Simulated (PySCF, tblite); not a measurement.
# C₆H₁₂GeSe: geometry, infrared bands and NMR shifts

Aim: predict the infrared bands and NMR shifts of C₆H₁₂GeSe (`C1[CH2][GeH]([C@@H]2CC[Se]2)[CH2]1`).

Computed with tblite 0.8.0 and PySCF 2.14.0, with density-fitted response routines of our own, on a single molecule in the gas phase. Atoms count from 0, in the outputs and in this text.

## 1. The starting structure

20 atoms, charge 0, multiplicity 1; geometry from: force field or distance geometry start.

Bonds of the start (Å): C0–C1 1.52, C1–Ge2 1.88, Ge2–C3 1.92, C3–C4 1.51, C4–C5 1.51, C5–Se6 1.94, Ge2–C7 1.96, C7–C0 1.51, Se6–C3 1.95, C0–H8 1.11, C0–H9 1.10, C1–H10 1.11, C1–H11 1.11, Ge2–H12 1.53, C3–H13 1.11, C4–H14 1.13, C4–H15 1.11, C5–H16 1.09, C5–H17 1.10, C7–H18 1.11, C7–H19 1.09.

## 2. Relaxing the molecule with GFN2-xTB

Job settings and geometry (Å):

```
{"job": {"kind": "relax", "xc": "GFN2-xTB", "basis": "xTB"}, "charge": 0, "multiplicity": 1}
C      2.645200     0.273200    -0.441100
C      2.117800    -1.117700    -0.138700
Ge     0.458800    -0.606000    -0.863100
C     -1.148000    -0.900500     0.152600
C     -2.276800    -0.065700    -0.406700
C     -2.809100     0.764200     0.740500
Se    -1.243000     0.213200     1.752700
C      1.346700     0.977900    -0.132000
H      2.899800     0.402600    -1.517000
H      3.467000     0.617600     0.200100
H      2.103700    -1.361500     0.945500
H      2.703300    -1.901500    -0.669200
H      0.297600    -0.531200    -2.380800
H     -1.405500    -1.944700     0.411800
H     -1.886600     0.661600    -1.178900
H     -3.062000    -0.683700    -0.891100
H     -3.737500     0.386500     1.179000
H     -2.754200     1.849200     0.564600
H      1.166300     1.097600     0.960500
H      1.111500     1.879600    -0.701400
```

Run with:

```
> OMP_NUM_THREADS=1 python probes_run.py task.json out
```

This one command runs all jobs of the session in turn.

Output:

```text
step      E/eV     max force
  0    -651.95509    3.540
  1    -652.28587    1.205
  2    -652.43625    1.069
  3    -652.57291    0.571
  4    -652.61844    0.538
  5    -652.66140    0.503
  6    -652.69654    0.403
  7    -652.72906    0.469
  8    -652.75539    0.402
  9    -652.77475    0.303
 10    -652.79004    0.278
 11    -652.80524    0.304
 12    -652.82045    0.292
 13    -652.83519    0.255
 14    -652.84706    0.264
 15    -652.85513    0.242
 16    -652.86104    0.159
 17    -652.86664    0.177
 18    -652.87225    0.174
 19    -652.87753    0.213
 20    -652.88228    0.185
 21    -652.88651    0.144
 22    -652.88988    0.123
 23    -652.89208    0.100
 24    -652.89356    0.092
 25    -652.89502    0.087
 26    -652.89676    0.089
 27    -652.89871    0.094
 28    -652.90065    0.130
 29    -652.90240    0.115
 30    -652.90401    0.080
 31    -652.90538    0.073
 32    -652.90632    0.068
 33    -652.90686    0.057
 34    -652.90723    0.045
 35    -652.90761    0.047
 36    -652.90807    0.065
 37    -652.90857    0.079
 38    -652.90901    0.055
 39    -652.90939    0.044
 40    -652.90980    0.046
 41    -652.91038    0.083
 42    -652.91117    0.100
 43    -652.91202    0.071
 44    -652.91268    0.052
 45    -652.91311    0.043
 46    -652.91345    0.056
 47    -652.91377    0.047
 48    -652.91406    0.049
 49    -652.91434    0.039
 50    -652.91462    0.040
 51    -652.91497    0.044
 52    -652.91540    0.054
 53    -652.91586    0.056
 54    -652.91627    0.046
 55    -652.91661    0.040
 56    -652.91694    0.044
 57    -652.91734    0.050
 58    -652.91783    0.064
 59    -652.91832    0.056
 60    -652.91868    0.054
 61    -652.91893    0.047
 62    -652.91917    0.043
 63    -652.91944    0.044
 64    -652.91968    0.040
 65    -652.91986    0.037
 66    -652.92001    0.036
 67    -652.92018    0.032
 68    -652.92039    0.041
 69    -652.92060    0.037
 70    -652.92077    0.031
 71    -652.92089    0.026
 72    -652.92099    0.028
 73    -652.92109    0.025
 74    -652.92118    0.018
 75    -652.92127    0.019
 76    -652.92135    0.021
 77    -652.92143    0.019
 78    -652.92148    0.016
 79    -652.92152    0.016
 80    -652.92156    0.016
 81    -652.92159    0.016
 82    -652.92163    0.014
 83    -652.92166    0.013
 84    -652.92170    0.017
 85    -652.92175    0.018
 86    -652.92182    0.023
 87    -652.92191    0.027
 88    -652.92200    0.026
 89    -652.92209    0.017
 90    -652.92217    0.020
 91    -652.92227    0.025
 92    -652.92237    0.023
 93    -652.92249    0.025
 94    -652.92265    0.032
 95    -652.92293    0.042
 96    -652.92346    0.074
 97    -652.92440    0.110
 98    -652.92568    0.127
 99    -652.92717    0.093
100    -652.92854    0.077
101    -652.92599    0.198
102    -652.92999    0.098
103    -652.93077    0.076
104    -652.93316    0.129
105    -652.93453    0.090
106    -652.93581    0.091
107    -652.93674    0.080
108    -652.93785    0.074
109    -652.93896    0.077
110    -652.93991    0.058
111    -652.94091    0.059
112    -652.94137    0.064
113    -652.94234    0.075
114    -652.94317    0.052
115    -652.94392    0.044
116    -652.94422    0.048
117    -652.94450    0.053
118    -652.94481    0.039
119    -652.94541    0.035
120    -652.94565    0.042
121    -652.94606    0.037
122    -652.94633    0.030
123    -652.94655    0.035
124    -652.94676    0.037
125    -652.94704    0.048
126    -652.94740    0.059
127    -652.94783    0.055
128    -652.94830    0.047
129    -652.94887    0.048
130    -652.94958    0.066
131    -652.95055    0.082
132    -652.95185    0.085
133    -652.95344    0.109
134    -652.95513    0.104
135    -652.95655    0.099
136    -652.95763    0.071
137    -652.95840    0.077
138    -652.95890    0.046
139    -652.95936    0.047
140    -652.96007    0.044
141    -652.96046    0.036
142    -652.96065    0.028
143    -652.96078    0.025
144    -652.96091    0.020
145    -652.96102    0.022
146    -652.96109    0.017
147    -652.96113    0.012
148    -652.96115    0.009
```

Step by step: (not every step is listed)

| step | energy from step 0 (eV) | largest force (eV/Å) |
| --- | --- | --- |
| 0 | 0.0000 | 3.5398 |
| 1 | -0.3308 | 1.2049 |
| 2 | -0.4812 | 1.0686 |
| 3 | -0.6178 | 0.5714 |
| 4 | -0.6633 | 0.5380 |
| 5 | -0.7063 | 0.5027 |
| 6 | -0.7414 | 0.4032 |
| 7 | -0.7740 | 0.4685 |
| 8 | -0.8003 | 0.4022 |
| 21 | -0.9314 | 0.1439 |
| 34 | -0.9521 | 0.0452 |
| 47 | -0.9587 | 0.0474 |
| 60 | -0.9636 | 0.0541 |
| 73 | -0.9660 | 0.0247 |
| 86 | -0.9667 | 0.0233 |
| 99 | -0.9721 | 0.0927 |
| 112 | -0.9863 | 0.0638 |
| 125 | -0.9919 | 0.0481 |
| 138 | -1.0038 | 0.0457 |
| 143 | -1.0057 | 0.0245 |
| 144 | -1.0058 | 0.0198 |
| 145 | -1.0059 | 0.0220 |
| 146 | -1.0060 | 0.0171 |
| 147 | -1.0060 | 0.0122 |
| 148 | -1.0061 | 0.0086 |

Distances of close pairs at the start and the end, largest changes first:

| bond | before (Å) | after (Å) | change (Å) |
| --- | --- | --- | --- |
| C1–Ge2 | 1.881 | 1.996 | +0.115 |
| Ge2–C3 | 1.924 | 2.014 | +0.090 |
| Ge2–C7 | 1.957 | 1.997 | +0.040 |
| C3–Se6 | 1.952 | 1.988 | +0.037 |
| C4–H14 | 1.130 | 1.094 | -0.036 |
| C5–Se6 | 1.944 | 1.980 | +0.035 |
| C0–C7 | 1.509 | 1.539 | +0.030 |
| C1–H11 | 1.113 | 1.087 | -0.026 |

The end geometry stands in the next job.

## 3. Harmonic vibrations with GFN2-xTB

Job settings and geometry (Å):

```
{"job": {"kind": "ir", "xc": "GFN2-xTB", "basis": "xTB"}, "charge": 0, "multiplicity": 1}
C      2.624162     0.385732    -0.226510
C      2.134758    -1.066011    -0.084538
Ge     0.400383    -0.536773    -0.918682
C     -1.347022    -1.074215    -0.074058
C     -2.512241    -0.143204    -0.405786
C     -2.416431     0.768575     0.812090
Se    -1.397140    -0.574131     1.849833
C      1.297516     1.155876    -0.353824
H      3.199866     0.490806    -1.146797
H      3.247021     0.720549     0.603226
H      1.988239    -1.329329     0.962668
H      2.786205    -1.808913    -0.536922
H      0.268355    -0.739328    -2.431297
H     -1.546237    -2.134667    -0.224825
H     -2.412586     0.378046    -1.362207
H     -3.457382    -0.688742    -0.408573
H     -3.357897     1.056128     1.275291
H     -1.792127     1.645374     0.640657
H      0.944033     1.480773     0.624248
H      1.343376     2.024135    -1.006727
```

Output:

```text
mode    cm-1     km/mol
  1      34.3      0.81
  2      50.4      0.48
  3      80.6      0.60
  4     107.5      0.42
  5     133.2      2.03
  6     195.1      3.40
  7     232.2      1.17
  8     394.9      7.62
  9     412.2      2.44
 10     480.7      8.21
 11     507.5     40.59
 12     569.6     44.96
 13     575.8     43.57
 14     604.9    126.25
 15     634.5     49.94
 16     673.0      7.90
 17     703.6     49.57
 18     793.6     74.59
 19     805.3      1.98
 20     881.1     55.67
 21     913.1      1.44
 22     965.9      2.13
 23     989.1      5.11
 24     993.8      1.27
 25    1024.9      2.96
 26    1040.5      0.24
 27    1047.3      8.14
 28    1059.1      8.30
 29    1119.4      0.17
 30    1145.8     13.60
 31    1168.4      0.58
 32    1184.4      6.89
 33    1195.7      7.07
 34    1198.1      6.98
 35    1222.5      0.21
 36    1283.6      0.81
 37    1295.0      0.11
 38    1426.9      4.21
 39    1444.7      2.38
 40    1445.9      0.41
 41    1482.4      0.39
 42    1495.6      0.43
 43    1785.6    608.84
 44    2935.3     36.12
 45    2944.3     25.31
 46    2965.6     12.44
 47    2968.7     13.20
 48    2973.6      1.30
 49    2979.9     50.07
 50    2982.4     70.22
 51    2985.0     64.45
 52    2996.1     34.10
 53    2999.1     60.38
 54    3005.5     51.44
```

Which atoms move in the most intense modes:

| cm⁻¹ | km/mol | atoms |
| --- | --- | --- |
| 605 | 126.2 | H12 55 % |
| 794 | 74.6 | C1 19 %, C7 19 %, H11 19 %, H19 18 % |
| 881 | 55.7 | H8 18 %, H9 15 %, H10 12 %, H18 11 % |
| 1786 | 608.8 | H12 98 % |
| 2982 | 70.2 | H8 40 %, H18 22 %, H10 16 % |
| 2985 | 64.5 | H9 60 % |
| 2999 | 60.4 | H19 77 % |
| 3006 | 51.4 | H11 81 % |

## 4. Nuclear shieldings: PBE0/pcSseg-1

Settings changed since step 3:

```diff
@@ -1,2 +1,2 @@
-{"job": {"kind": "ir", "xc": "GFN2-xTB", "basis": "xTB"}, "charge": 0, "multiplicity": 1}
+{"job": {"kind": "nmr", "xc": "PBE0", "basis": "pcSseg-1"}, "charge": 0, "multiplicity": 1}
 C      2.624162     0.385732    -0.226510
```

With the program's defaults for keys left out, this is: GIAO PBE0/pcSseg-1 NMR shielding, non-relativistic, gas phase.

Output:

```text
coarse grid: 75496 points
cycle   1  E = -4712.9325282333  dE = -8.406e-01  |g| = 1.137e+00  |ddm| = 4.306e+00
cycle   2  E = -4712.8738174907  dE =  5.871e-02  |g| = 1.096e+00  |ddm| = 1.206e+00
cycle   3  E = -4713.0243930170  dE = -1.506e-01  |g| = 1.966e-01  |ddm| = 8.784e-01
cycle   4  E = -4713.0320248225  dE = -7.632e-03  |g| = 4.981e-02  |ddm| = 1.994e-01
cycle   5  E = -4713.0325041847  dE = -4.794e-04  |g| = 1.457e-02  |ddm| = 5.096e-02
cycle   6  E = -4713.0325516526  dE = -4.747e-05  |g| = 3.938e-03  |ddm| = 1.639e-02
cycle   7  E = -4713.0325552912  dE = -3.639e-06  |g| = 1.496e-03  |ddm| = 4.824e-03
final grid: 157824 points
cycle   8  E = -4713.0325422249  dE =  5.802e-07  |g| = 2.273e-03  |ddm| = 4.431e-03
cycle   9  E = -4713.0325399020  dE =  2.323e-06  |g| = 3.770e-03  |ddm| = 5.548e-03
cycle  10  E = -4713.0325434027  dE = -3.501e-06  |g| = 2.776e-04  |ddm| = 3.637e-03
cycle  11  E = -4713.0325434203  dE = -1.764e-08  |g| = 2.422e-05  |ddm| = 2.629e-04
cycle  12  E = -4713.0325434205  dE = -1.628e-10  |g| = 9.258e-06  |ddm| = 4.055e-05
converged SCF energy = -4713.0325434205

GIAO shielding tensors (ppm)
atom      isotropic    diamagn.    paramagn.     s11        s22        s33       span
  0 C      161.908     249.581     -87.673    141.360    170.003    174.360     33.000
  1 C      164.323     251.414     -87.090    128.911    174.528    189.531     60.620
  2 Ge    1344.678    2753.200   -1408.522   1240.846   1374.647   1418.540    177.694
  3 C      150.568     249.857     -99.289    132.478    144.378    174.848     42.370
  4 C      152.557     250.396     -97.839    122.630    165.288    169.754     47.123
  5 C      159.404     248.877     -89.473    139.155    155.981    183.077     43.921
  6 Se    1470.666    2999.304   -1528.639    704.019   1324.163   2383.815   1679.796
  7 C      167.194     248.557     -81.363    129.761    176.771    195.051     65.289
  8 H       29.381      29.843      -0.462     25.514     27.229     35.401      9.887
  9 H       29.446      28.591       0.855     24.608     26.340     37.389     12.782
 10 H       29.612      30.960      -1.349     25.694     28.852     34.289      8.595
 11 H       30.095      29.950       0.145     25.016     26.688     38.580     13.565
 12 H       26.118      29.125      -3.007     19.425     21.933     36.997     17.572
 13 H       28.628      31.933      -3.306     22.990     28.412     34.480     11.489
 14 H       29.528      30.330      -0.802     23.844     27.324     37.417     13.573
 15 H       27.940      29.968      -2.027     24.125     25.889     33.808      9.683
 16 H       28.915      29.201      -0.287     23.992     25.574     37.179     13.187
 17 H       28.076      29.968      -1.892     23.798     27.420     33.009      9.211
 18 H       28.849      30.523      -1.674     24.970     28.898     32.678      7.708
 19 H       29.969      30.206      -0.236     24.806     27.006     38.096     13.291
```

Run time: 3.3 min. Hardware: 1 thread of Intel Xeon at 2.50GHz, shared host; peak memory 1.2 GiB.

The references, computed at this level on geometries of the same kind, shield at (ppm): 1H TMS 31.72, 13C TMS 186.9, 77Se Me2Se 1758, 73Ge GeMe4 1331. Their shielding less the atom's gives the shift. The references are single molecules in the gas phase.

| atoms | environment | σ (ppm) | δ (ppm) |
| --- | --- | --- | --- |
| C3 | sp3 CH bonded to Ge and Se | 150.6 | 36.4 |
| C4 | sp3 CH2 in a ring | 152.6 | 34.4 |
| C5 | sp3 CH2 bonded to Se | 159.4 | 27.5 |
| C0 | sp3 CH2 in a ring | 161.9 | 25.0 |
| C1 | sp3 CH2 bonded to Ge | 164.3 | 22.6 |
| C7 | sp3 CH2 bonded to Ge | 167.2 | 19.7 |
| H12 | hydrogen on a germanium bonded to 3 C, in a 4-membered ring | 26.12 | 5.60 |
| H15 | hydrogen on an sp3 CH2 in a ring | 27.94 | 3.78 |
| H17 | hydrogen on an sp3 CH2 bonded to Se | 28.08 | 3.64 |
| H13 | hydrogen on an sp3 CH bonded to Ge and Se | 28.63 | 3.09 |
| H18 | hydrogen on an sp3 CH2 bonded to Ge | 28.85 | 2.87 |
| H16 | hydrogen on an sp3 CH2 bonded to Se | 28.91 | 2.80 |
| H8 | hydrogen on an sp3 CH2 in a ring | 29.38 | 2.34 |
| H9 | hydrogen on an sp3 CH2 in a ring | 29.45 | 2.27 |
| H14 | hydrogen on an sp3 CH2 in a ring | 29.53 | 2.19 |
| H10 | hydrogen on an sp3 CH2 bonded to Ge | 29.61 | 2.11 |
| H19 | hydrogen on an sp3 CH2 bonded to Ge | 29.97 | 1.75 |
| H11 | hydrogen on an sp3 CH2 bonded to Ge | 30.09 | 1.62 |
| Ge2 | germanium bonded to 3 C, H, in a 4-membered ring | 1345 | -14 |
| Se6 | selenium bonded to 2 C, in a 4-membered ring | 1471 | 288 |

The run also stored atomic charges by several schemes (e):

| atoms | Mulliken | IAO | Hirshfeld | ESP fit |
| --- | --- | --- | --- | --- |
| C0 | -0.19 | -0.25 | -0.08 | -0.07 |
| C1 | -0.44 | -0.50 | -0.16 | -0.38 |
| Ge2 | 0.63 | 0.71 | 0.35 | 0.43 |
| C3 | -0.56 | -0.42 | -0.12 | -0.13 |
| C4 | -0.14 | -0.25 | -0.08 | -0.43 |
| C5 | -0.23 | -0.35 | -0.08 | -0.02 |
| Se6 | -0.10 | 0.08 | 0.02 | -0.16 |
| C7 | -0.45 | -0.50 | -0.16 | -0.21 |

Mayer bond orders: C0–C1 0.99, C1–Ge2 0.98, Ge2–C3 0.78, C3–C4 0.95, C4–C5 1.00, C5–Se6 1.02, Ge2–C7 0.97, C7–C0 0.99, Se6–C3 1.00.

Ring of atoms C0, C1, Ge2, C7: NICS(0) -0.5, NICS(1) -0.8, NICS(1)zz 5.1 ppm (means of both faces).

Ring of atoms C3, C4, C5, Se6: NICS(0) -1.2, NICS(1) 0.7, NICS(1)zz 8.1 ppm (means of both faces).

Orbitals, density, ELF and potential are computed afterwards from the orbital file.

Frontier orbitals at PBE0/pcSseg-1, with the share of their density that lies nearest to each atom:

| orbital | energy (eV) | lies on |
| --- | --- | --- |
| HOMO | -5.99 | Se6 73 % |
| LUMO | -0.57 | Se6 50 %; C3, C5 about 13 % each |

ELF in a plane through or near 7 of the atoms.

Ten even steps from '0' (0.00) to '9' (1.00):
```
0000000000000000000000000000
0000000000000000000000000000
0000000000000000000000000000
0000000000000001574000000000
0000038961000006999400000000
0000089994121017999400000000
0000089996564236897100100000
0000048951675356135103510000
0000002525674367445213410000
0000002797322124531221000000
0000035665101101114652100000
0000289975345200143649971000
0000399963499800277179993000
0000189821699900599779992000
0000012100599900599514730000
0000000000167500166200000000
0000000000000000000000000000
0000000000000000000000000000
0000000000000000000000000000
0000000000000000000000000000
```
The map spans 12.2 Å across and 9.5 Å up, centred on the molecule. Atoms in the plane (x, y in Å): C1 (-2.1, 0.9), C5 (2.5, -0.9), H9 (-3.1, -1.0), H11 (-2.8, 1.7), H13 (1.5, 2.1), H16 (3.5, -1.3), H18 (-0.8, -1.7).

log10 of the density (e/Å³) in the same plane.

Ten even steps from ' ' (-4.0) to '@' (1.4):
```
                                                        
                                                        
              ......        ....::::::..                
          ..::::::::::::....::--====--::..              
        ..--========--------==++++**++==--....          
      ..::==++****++++========++####**++--::::..        
      ..--++**######****++++++**####**++====--::..      
      ..--==**####%%##********######**++++++==--::      
      ..--==++##%%@@##********########**++++==--::..    
    ..::--==**######****++++++************++==--::..    
    ..::--++**######**++++++++++++**######**++--::..    
    ..::==**######********++====++**##@@%%##**==--..    
    ..::==++####******####**====++**##########++--..    
    ..::--++++**++++**####**====++**####******==--..    
      ..::--========++++**++----==++++++++++==--::      
        ..::::::----========::::--======------::..      
              ....::::::::::......::::::::....          
                    ........      ......                
                                                        
                                                        
```
The map spans 12.2 Å across and 9.5 Å up, centred on the molecule. Atoms in the plane (x, y in Å): C1 (-2.1, 0.9), C5 (2.5, -0.9), H9 (-3.1, -1.0), H11 (-2.8, 1.7), H13 (1.5, 2.1), H16 (3.5, -1.3), H18 (-0.8, -1.7).

On the surface of density 0.002 e/bohr³ the electrostatic potential runs from -0.93 V near Se6 to 0.81 V near H13.

## 5. What came out

```
                                 quantity                                                                       value
strongest single infrared mode (GFN2-xTB)                                                       1786 cm⁻¹, 609 km/mol
             zero-point energy (GFN2-xTB)                                                               99.4 kcal/mol
   13C shifts against TMS (PBE0/pcSseg-1)                                      36.4, 34.4, 27.5, 25.0, 22.6, 19.7 ppm
    1H shifts against TMS (PBE0/pcSseg-1)  5.60, 3.78, 3.64, 3.09, 2.87, 2.80, 2.34, 2.27, 2.19, 2.11, 1.75, 1.62 ppm
73Ge shifts against GeMe4 (PBE0/pcSseg-1)                                                                     -14 ppm
77Se shifts against Me2Se (PBE0/pcSseg-1)                                                                     288 ppm
    surface potential, least and greatest                                                          -0.93 V and 0.81 V
```

What this shows: Over 148 steps the energy fell by 1.006 eV; of the close pairs, C1–Ge2 changed most, 1.881 to 1.996 Å. All 54 modes are real, so the xTB geometry is a minimum. The strongest single mode, at 1786 cm⁻¹, moves mainly H12. GFN2-xTB is a fitted tight-binding method: band positions and strengths are rough. Its intensities can rank the bands wrongly. At PBE0/pcSseg-1: The largest span, 1680 ppm, is at Se6, where the paramagnetic term is -1529 ppm. By nearest atom (PBE0/pcSseg-1), the HOMO sits on Se6 73 % and the LUMO on Se6 50 %; C3, C5 about 13 % each. Spin-orbit coupling is left out, which matters for shieldings and couplings at and beside the heavy atoms.
